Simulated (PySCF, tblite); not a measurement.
# C₄H₁₀B₂F₂O₂: geometry, infrared bands and NMR shifts

What infrared bands and NMR shifts should C₄H₁₀B₂F₂O₂ (`B[C@@H](OB(C)OC)C(F)F`) show?

Programs: tblite 0.8.0 and PySCF 2.14.0, with density-fitted response routines of our own. Each step states its level of theory. These are calculated values for one molecule in the gas phase, unless marked as measured. Atoms are numbered from 0 throughout.

### 1 The molecule as given

20 atoms, charge 0, multiplicity 1; geometry from: force field or distance geometry start.

Bonds of the start (Å): B0–C1 1.59, C1–O2 1.37, O2–B3 1.49, B3–C4 1.59, B3–O5 1.49, O5–C6 1.38, C1–C7 1.53, C7–F8 1.38, C7–F9 1.37, B0–H10 1.17, B0–H11 1.19, C1–H12 1.13, C4–H13 1.11, C4–H14 1.11, C4–H15 1.11, C6–H16 1.11, C6–H17 1.11, C6–H18 1.13, C7–H19 1.11.

### 2 Relaxing the molecule with GFN2-xTB

Job settings and geometry (Å):

```
{"job": {"kind": "relax", "xc": "GFN2-xTB", "basis": "xTB"}, "charge": 0, "multiplicity": 1}
B      2.287200     0.977200     1.108700
C      1.334400    -0.050400     0.362300
O      0.666400     0.535800    -0.683400
B     -0.805700     0.395300    -0.538400
C     -1.663200     1.084800    -1.680500
O     -1.298500    -0.899100     0.009000
C     -2.383100    -0.667300     0.830900
C      2.221000    -1.213000    -0.076400
F      2.809300    -1.797100     1.027500
F      3.236600    -0.728500    -0.855700
H      2.973900     1.666400     0.455100
H      2.107600     1.277000     2.243000
H      0.605200    -0.500400     1.092700
H     -1.552100     2.186900    -1.598200
H     -1.313600     0.726200    -2.671600
H     -2.739600     0.836400    -1.587300
H     -3.145900    -0.071900     0.290300
H     -2.088900    -0.167200     1.782000
H     -2.859000    -1.644100     1.144300
H      1.602900    -1.936200    -0.657400
```

Command:

```console
$ OMP_NUM_THREADS=1 python probes_run.py task.json out
```

This one command runs all jobs of the session in turn.

Log:

```text
step      E/eV     max force
  0    -917.95830    4.163
  1    -918.60421    2.566
  2    -918.90049    1.876
  3    -919.00403    0.808
  4    -919.06750    0.501
  5    -919.09104    0.491
  6    -919.12693    0.412
  7    -919.14290    0.312
  8    -919.16324    0.430
  9    -919.18195    0.445
 10    -919.20115    0.375
 11    -919.21531    0.289
 12    -919.22793    0.250
 13    -919.24077    0.314
 14    -919.25175    0.340
 15    -919.26014    0.293
 16    -919.26943    0.263
 17    -919.28128    0.350
 18    -919.29709    0.389
 19    -919.31468    0.355
 20    -919.32968    0.297
 21    -919.34096    0.342
 22    -919.35124    0.317
 23    -919.36153    0.229
 24    -919.37115    0.306
 25    -919.37822    0.301
 26    -919.38644    0.349
 27    -919.39226    0.241
 28    -919.39774    0.115
 29    -919.39990    0.126
 30    -919.40340    0.124
 31    -919.40515    0.089
 32    -919.40671    0.086
 33    -919.40817    0.093
 34    -919.41019    0.121
 35    -919.41236    0.116
 36    -919.41427    0.082
 37    -919.41577    0.081
 38    -919.41721    0.114
 39    -919.41883    0.116
 40    -919.42049    0.087
 41    -919.42186    0.073
 42    -919.42295    0.071
 43    -919.42405    0.091
 44    -919.42531    0.089
 45    -919.42662    0.086
 46    -919.42793    0.099
 47    -919.42942    0.119
 48    -919.43134    0.109
 49    -919.43376    0.118
 50    -919.43633    0.124
 51    -919.43917    0.128
 52    -919.44195    0.145
 53    -919.44525    0.143
 54    -919.44804    0.122
 55    -919.45076    0.115
 56    -919.45230    0.112
 57    -919.45447    0.095
 58    -919.45607    0.096
 59    -919.45781    0.103
 60    -919.45942    0.124
 61    -919.46163    0.142
 62    -919.46414    0.099
 63    -919.46656    0.134
 64    -919.46907    0.151
 65    -919.47279    0.159
 66    -919.47769    0.191
 67    -919.48347    0.234
 68    -919.48820    0.192
 69    -919.49445    0.145
 70    -919.49771    0.114
 71    -919.50001    0.107
 72    -919.50217    0.105
 73    -919.50407    0.089
 74    -919.50551    0.091
 75    -919.50664    0.084
 76    -919.50759    0.070
 77    -919.50875    0.065
 78    -919.50983    0.069
 79    -919.51112    0.090
 80    -919.51264    0.091
 81    -919.51462    0.100
 82    -919.51689    0.116
 83    -919.51906    0.098
 84    -919.52056    0.160
 85    -919.52215    0.089
 86    -919.52331    0.078
 87    -919.52453    0.071
 88    -919.52518    0.083
 89    -919.52590    0.076
 90    -919.52633    0.053
 91    -919.52668    0.036
 92    -919.52696    0.035
 93    -919.52722    0.046
 94    -919.52749    0.047
 95    -919.52777    0.041
 96    -919.52804    0.038
 97    -919.52829    0.042
 98    -919.52858    0.046
 99    -919.52899    0.054
100    -919.52955    0.088
101    -919.53004    0.058
102    -919.53061    0.056
103    -919.53102    0.055
104    -919.53138    0.051
105    -919.53182    0.030
106    -919.53220    0.036
107    -919.53247    0.040
108    -919.53275    0.040
109    -919.53315    0.037
110    -919.53369    0.045
111    -919.53410    0.059
112    -919.53453    0.064
113    -919.53482    0.058
114    -919.53546    0.047
115    -919.53574    0.047
116    -919.53614    0.046
117    -919.53645    0.047
118    -919.53700    0.058
119    -919.53788    0.073
120    -919.53901    0.092
121    -919.54034    0.083
122    -919.54137    0.075
123    -919.54266    0.072
124    -919.54346    0.089
125    -919.54455    0.082
126    -919.54529    0.082
127    -919.54628    0.062
128    -919.54705    0.069
129    -919.54776    0.069
130    -919.54829    0.054
131    -919.54879    0.035
132    -919.54899    0.035
133    -919.54913    0.025
134    -919.54923    0.031
135    -919.54931    0.016
136    -919.54936    0.018
137    -919.54939    0.014
138    -919.54942    0.013
139    -919.54946    0.013
140    -919.54952    0.021
141    -919.54961    0.024
142    -919.54969    0.021
143    -919.54978    0.017
144    -919.54984    0.016
145    -919.54988    0.014
146    -919.54992    0.013
147    -919.54994    0.011
148    -919.54995    0.007
```

Step by step: (not every step is listed)

```csv
step,energy from step 0 (eV),largest force (eV/Å)
0,0.0000,4.1629
1,-0.6459,2.5660
2,-0.9422,1.8760
3,-1.0457,0.8076
4,-1.1092,0.5011
5,-1.1327,0.4913
6,-1.1686,0.4121
7,-1.1846,0.3119
8,-1.2049,0.4295
21,-1.3827,0.3419
34,-1.4519,0.1205
47,-1.4711,0.1191
60,-1.5011,0.1243
73,-1.5458,0.0892
86,-1.5650,0.0775
99,-1.5707,0.0539
112,-1.5762,0.0637
125,-1.5862,0.0817
138,-1.5911,0.0131
143,-1.5915,0.0169
144,-1.5915,0.0161
145,-1.5916,0.0138
146,-1.5916,0.0132
147,-1.5916,0.0112
148,-1.5916,0.0073
```

Distances of close pairs at the start and the end, largest changes first:

```csv
bond,before (Å),after (Å),change (Å)
O2–B3,1.486,1.354,-0.132
B3–O5,1.489,1.362,-0.127
C1–O2,1.372,1.421,+0.049
C6–H18,1.131,1.094,-0.037
C4–H14,1.110,1.085,-0.026
C7–F8,1.381,1.356,-0.025
O5–C6,1.380,1.405,+0.025
C4–H13,1.111,1.088,-0.023
```

The next job starts from the end point, and lists it.

### 3 Infrared spectrum with GFN2-xTB

Job settings and geometry (Å):

```
{"job": {"kind": "ir", "xc": "GFN2-xTB", "basis": "xTB"}, "charge": 0, "multiplicity": 1}
B      2.387005     1.094286     1.056205
C      1.480155    -0.030249     0.416632
O      0.595433     0.400383    -0.609057
B     -0.750946     0.307645    -0.504151
C     -1.612088     0.837654    -1.737944
O     -1.263357    -0.224015     0.640685
C     -2.632117    -0.412509     0.895859
C      2.253039    -1.245908    -0.117106
F      2.757051    -1.980499     0.904733
F      3.318931    -0.882992    -0.870353
H      2.129472     2.213854     0.871270
H      3.274980     0.763445     1.733214
H      0.876491    -0.428365     1.252945
H     -2.279299     1.644358    -1.441394
H     -0.965053     1.215518    -2.522064
H     -2.229515     0.049851    -2.163516
H     -3.250718     0.285852     0.329719
H     -2.797484    -0.260574     1.964040
H     -2.917834    -1.434873     0.632724
H      1.620706    -1.902183    -0.735477
```

Log:

```text
mode    cm-1     km/mol
  1     -44.0      0.16
  2     -16.3      0.19
  3      48.3      1.37
  4      81.6      0.34
  5     111.7      3.23
  6     120.2      0.78
  7     162.1      3.04
  8     170.9      3.02
  9     198.3      1.36
 10     227.1      1.99
 11     248.6      0.08
 12     306.6      4.25
 13     358.1      4.71
 14     436.9     16.02
 15     454.6     17.56
 16     492.2     24.91
 17     529.9      9.77
 18     601.9     26.25
 19     701.4      5.06
 20     778.5     16.23
 21     815.0     11.50
 22     843.5     73.37
 23     875.3      8.63
 24     882.1     61.91
 25     947.9    128.78
 26    1040.0    156.64
 27    1067.4     52.14
 28    1080.8      3.65
 29    1108.7    100.85
 30    1131.7      9.74
 31    1143.3      3.30
 32    1147.0      7.86
 33    1184.3    103.73
 34    1234.1     45.66
 35    1245.5    307.44
 36    1254.0    530.43
 37    1265.9    135.15
 38    1286.1      5.83
 39    1381.8     32.46
 40    1411.8      6.75
 41    1471.6      3.52
 42    1476.8      5.25
 43    1493.6      0.57
 44    1498.2      3.73
 45    2682.8     51.17
 46    2738.5     76.48
 47    2817.3     20.79
 48    2890.4     35.27
 49    2946.9     35.30
 50    2974.2     27.61
 51    2982.1     31.19
 52    3023.0     32.95
 53    3032.9     22.50
 54    3073.4     17.91
```

The strongest bands and the atoms that carry them (share of the mass-weighted mode):

```csv
cm⁻¹,km/mol,atoms
948,128.8,"H12 35 %, C7 23 %, F9 20 %"
1040,156.6,"C7 47 %, F8 24 %, C1 15 %"
1109,100.8,"C7 43 %, H19 16 %, F9 14 %, C1 11 %"
1184,103.7,"C1 31 %, B0 15 %, H12 13 %, C7 13 %"
1246,307.4,"B3 46 %, O5 31 %"
1254,530.4,"B3 47 %, O2 22 %, H19 17 %"
1266,135.2,"H19 41 %, H12 25 %, C7 12 %"
2738,76.5,"H10 53 %, H11 36 %, B0 12 %"
```

### 4 Shielding tensors: PBE0/pcSseg-1

Settings changed since step 3:

```diff
@@ -1,2 +1,2 @@
-{"job": {"kind": "ir", "xc": "GFN2-xTB", "basis": "xTB"}, "charge": 0, "multiplicity": 1}
+{"job": {"kind": "nmr", "xc": "PBE0", "basis": "pcSseg-1"}, "charge": 0, "multiplicity": 1}
 B      2.387005     1.094286     1.056205
```

Level: GIAO PBE0/pcSseg-1 NMR shielding, non-relativistic, gas phase.

Log:

```text
coarse grid: 17064 points
cycle   1  E = -557.4123247065  dE =  1.211e+00  |g| = 1.002e+00  |ddm| = 3.720e+00
cycle   2  E = -557.2421908026  dE =  1.701e-01  |g| = 1.438e+00  |ddm| = 1.514e+00
cycle   3  E = -557.5884606172  dE = -3.463e-01  |g| = 9.116e-02  |ddm| = 9.472e-01
cycle   4  E = -557.5898216623  dE = -1.361e-03  |g| = 4.269e-02  |ddm| = 8.319e-02
cycle   5  E = -557.5902133482  dE = -3.917e-04  |g| = 8.950e-03  |ddm| = 3.101e-02
cycle   6  E = -557.5902241487  dE = -1.080e-05  |g| = 4.381e-03  |ddm| = 8.109e-03
cycle   7  E = -557.5902274977  dE = -3.349e-06  |g| = 5.420e-04  |ddm| = 3.081e-03
final grid: 166592 points
cycle   8  E = -557.6804467589  dE = -6.150e-05  |g| = 1.377e-02  |ddm| = 2.956e-02
cycle   9  E = -557.6804148504  dE =  3.191e-05  |g| = 1.955e-02  |ddm| = 1.867e-02
cycle  10  E = -557.6804824558  dE = -6.761e-05  |g| = 1.313e-03  |ddm| = 1.101e-02
cycle  11  E = -557.6804828318  dE = -3.760e-07  |g| = 2.434e-04  |ddm| = 1.243e-03
cycle  12  E = -557.6804828425  dE = -1.071e-08  |g| = 9.842e-05  |ddm| = 2.165e-04
cycle  13  E = -557.6804828440  dE = -1.480e-09  |g| = 3.015e-05  |ddm| = 6.978e-05
cycle  14  E = -557.6804828442  dE = -1.476e-10  |g| = 6.463e-06  |ddm| = 2.170e-05
converged SCF energy = -557.6804828442

GIAO shielding tensors (ppm)
atom      isotropic    diamagn.    paramagn.     s11        s22        s33       span
  0 B       10.185     191.378    -181.192    -61.277    -35.931    127.764    189.041
  1 C      101.242     248.277    -147.036     89.487    104.217    110.021     20.533
  2 O      195.892     397.991    -202.099     76.104    208.232    303.340    227.236
  3 B       71.333     198.273    -126.940     55.607     72.159     86.233     30.626
  4 C      189.493     255.364     -65.871    184.521    189.621    194.337      9.816
  5 O      224.991     402.053    -177.061     48.978    278.809    347.187    298.209
  6 C      131.225     241.829    -110.604    104.066    106.852    182.757     78.690
  7 C       59.884     247.466    -187.581     46.187     63.673     69.793     23.606
  8 F      300.533     470.448    -169.915    199.759    323.067    378.775    179.016
  9 F      300.763     470.291    -169.528    212.527    336.033    353.730    141.203
 10 H       23.643      30.119      -6.476     15.139     27.526     28.263     13.124
 11 H       23.520      29.024      -5.504     14.997     27.188     28.375     13.378
 12 H       26.349      32.824      -6.475     19.692     26.177     33.179     13.487
 13 H       31.322      31.218       0.104     27.097     29.258     37.610     10.513
 14 H       31.197      32.281      -1.084     26.531     29.639     37.421     10.890
 15 H       31.521      31.460       0.061     27.539     29.314     37.712     10.172
 16 H       27.803      29.008      -1.205     23.524     27.383     32.501      8.976
 17 H       27.760      28.302      -0.542     23.547     25.790     33.943     10.395
 18 H       27.824      28.612      -0.788     23.884     25.431     34.156     10.271
 19 H       25.552      30.491      -4.938     24.007     25.506     27.144      3.138
```

It took 75 s on 1 thread of Arm Neoverse N1, shared host; peak memory 1 GiB.

Shifts follow as δ = σ(reference) − σ, with reference shieldings (ppm) from runs at the same level and on the same kind of geometry: 1H TMS 31.72, 13C TMS 186.9, 19F CFCl3 170.9, 17O H2O 336.1, 11B BF3·OEt2 100.1. The references are single molecules in the gas phase, so shifts against H2O, NH3, PH3, H3PO4 or CFCl3 are not on the usual liquid scales and can be off by tens of ppm. Atoms listed in one row are averaged.

```csv
atoms,environment,σ (ppm),δ (ppm),δ scaled to CDCl3
C7,sp3 CH bonded to 2 F,59.9,127.0,122.1
C1,sp3 CH bonded to B and O,101.2,85.7,81.7
C6,methyl carbon bonded to O,131.2,55.7,52.4
C4,methyl carbon bonded to B,189.5,-2.6,-4.4
"H10, H11",hydrogen on a boron bonded to C,23.58,8.14,–
H19,hydrogen on an sp3 CH bonded to 2 F,25.55,6.16,5.92
H12,hydrogen on an sp3 CH bonded to B and O,26.35,5.37,5.17
"H16, H17, H18",hydrogen on a methyl carbon bonded to O,27.80,3.92,3.80
"H13, H14, H15",hydrogen on a methyl carbon bonded to B,31.35,0.37,0.45
B0,"boron bonded to C, 2 H",10.2,89.9,–
B3,"boron bonded to C, 2 O",71.3,28.7,–
O2,"oxygen bonded to C, B",195.9,140.2,–
O5,"oxygen bonded to C, B",225.0,111.1,–
F8,fluorine of a CF2 group,300.5,-129.6,–
F9,fluorine of a CF2 group,300.8,-129.8,–
```

The scaled column applies a straight-line fit of computed shieldings to shifts measured in CDCl3, and one for carbons that bear F (root-mean-square error 0.16 ppm for H, 1.9 ppm for C).

Charges from the same density, by scheme (e):

```csv
atoms,Mulliken,IAO,Hirshfeld,ESP fit
B0,0.22,0.09,0.17,0.32
C1,-0.15,-0.09,-0.04,0.25
O2,-0.50,-0.40,-0.17,-0.61
B3,0.60,0.49,0.25,0.81
C4,-0.55,-0.61,-0.20,-0.74
O5,-0.53,-0.41,-0.17,-0.35
C6,-0.01,-0.19,-0.03,-0.24
C7,0.54,0.45,0.15,0.29
F8,-0.30,-0.31,-0.10,-0.24
F9,-0.30,-0.30,-0.11,-0.20
```

Mayer bond orders: B0–C1 0.94, C1–O2 0.81, O2–B3 1.18, B3–C4 1.01, B3–O5 1.14, O5–C6 0.89, C1–C7 0.99, C7–F8 0.94, C7–F9 0.96.

### 5 Summary of results

| quantity | value |
| --- | --- |
| strongest single infrared mode (GFN2-xTB) | 1254 cm⁻¹, 530 km/mol |
| zero-point energy (GFN2-xTB) | 90.7 kcal/mol |
| 13C shifts against TMS (PBE0/pcSseg-1) | 127.0, 85.7, 55.7, -2.6 ppm |
| 1H shifts against TMS (PBE0/pcSseg-1, means over atoms taken as alike) | 8.14, 6.16, 5.37, 3.92, 0.37 ppm |
| 11B shifts against BF3·OEt2 (PBE0/pcSseg-1) | 89.9, 28.7 ppm |
| 17O shifts against H2O (PBE0/pcSseg-1) | 140.2, 111.1 ppm |
| 19F shifts against CFCl3 (PBE0/pcSseg-1) | -129.6, -129.8 ppm |

**Reading.** The optimisation took 148 steps and gained 1.592 eV; among the close pairs (by a distance rule), O2–B3 changed most, from 1.486 to 1.354 Å. The lowest mode is imaginary (44i cm⁻¹), so the xTB geometry is not a minimum. The strongest single mode, at 1254 cm⁻¹, is spread over several atoms, B3, O2, H19 among them. GFN2-xTB is a fitted tight-binding method: band positions and strengths are rough. Its intensities can rank the bands wrongly. At PBE0/pcSseg-1: The largest span, 298 ppm, is at O5, where the paramagnetic term is -177 ppm.
